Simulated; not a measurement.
# CdAs: a trial structure relaxed, part 4 of 4

Where does CdAs go from the start given, GeS type (Pnma, No. 62)?

DFT PBE, scalar-relativistic, plane waves, PAW.

### 5 Changed: occupations.method fermi_dirac, occupations.width 0.15

input.yaml

```yaml
crystal:
  lattice:
    - [11.3666693609, 0.0, 0.0]
    - [0.0, 3.9989528878, 0.0]
    - [0.0, 0.0, 3.9909114101]
  atoms:
    - { symbol: Cd, position: [0.1249616846, 0.25, 0.2492113493] }
    - { symbol: Cd, position: [0.8750383154, 0.75, 0.7507886507] }
    - { symbol: Cd, position: [0.3750383154, 0.75, 0.7492113493] }
    - { symbol: Cd, position: [0.6249616846, 0.25, 0.2507886507] }
    - { symbol: As, position: [0.8749657748, 0.25, 0.2507897027] }
    - { symbol: As, position: [0.1250342252, 0.75, 0.7492102973] }
    - { symbol: As, position: [0.6250342252, 0.75, 0.7507897027] }
    - { symbol: As, position: [0.3749657748, 0.25, 0.2492102973] }
basis:
  ecutwfc: 420
kpoints:
  mp_grid: { grid: [4, 10, 10] }
hamiltonian:
  xc: pbe
scf:
  occupations: { method: fermi_dirac, width: 0.15 }
output:
  forces: true
  eigenvalues: true
  stress: true
```

Started as:

```sh
$ dft run input.yaml --threads 1 --pin off --max-ram 2560MiB --backend cpu --events-out ev --progress --plain --runs-dir out
```

Output, shortened:

```text
Warning: RAYON_NUM_THREADS=1 ignored (pool sized by the plan → 1); use --threads N
band count auto-derived: 86 (N_el = 140.0; filled up to band 70; 84 by the electrons, moments and atoms)
[...]
Pseudopotentials: kind: paw
Pseudopotential: Cd, paw, valence charge 20, recommended cutoff 420 eV (normal), Cd.paw
Pseudopotential: As, paw, valence charge 15, recommended cutoff 420 eV (normal), As.paw
Functional definition: PBE
[...]
  atom   5  As     0.00041335     0.00000000    -0.00040988
  atom   6  As    -0.00041335     0.00000000     0.00040988
  atom   7  As    -0.00041335     0.00000000    -0.00040988
  atom   8  As     0.00041335     0.00000000     0.00040988
[...]
--- Stress (GPa, compression-positive) ---
       -0.094820       0.000000       0.000000
        0.000000       0.330094       0.000000
        0.000000       0.000000       0.347294
  P = ⅓ Tr σ = 0.1942 GPa (1.942 kbar)
--- Band table (eV; the first three rows and the last of 108) ---
[...]
```

Wall time 1.9 min (1 thread of Arm Neoverse V1, shared host); peak memory 1.2 GiB.

| run | ending | energy change | pressure (GPa) | gap (eV) | force (eV/Å) | cycles | time |
| --- | --- | --- | --- | --- | --- | --- | --- |
| step 4 | converged | 0 | 0.0 | 0.00 | 0.00 | - | 19 min |
| variant | converged | -1.5 meV/atom (σ→0) | 0.2 | 0.00 | 0.00 | 6 | 1.9 min |

Changing the smearing moves the energy by -1.5 meV/atom (σ→0 values).

### 6 Results

This closing draws on all 4 parts. Changes of volume or cell count from the first structure of part 1.

Formation energies count from the elements, computed with the same settings in runs not shown here.

```
                          quantity                                                                      value
               cell (conventional)  a = 3.995 Å, b = 3.995 Å, c = 5.683 Å, α = 90.00°, β = 90.00°, γ = 90.00°
                       space group                                                           I4/mmm (No. 139)
                            volume                                                              22.68 Å³/atom
                   gap on the mesh                                                               none (metal)
formation energy from the elements                                                             +0.119 eV/atom
```

The structure ended in another space group than at the start: Pnma to I4/mmm. The formation energy of +0.12 eV/atom is positive, so the elements lie lower than this structure; another structure of the compound can lie lower.
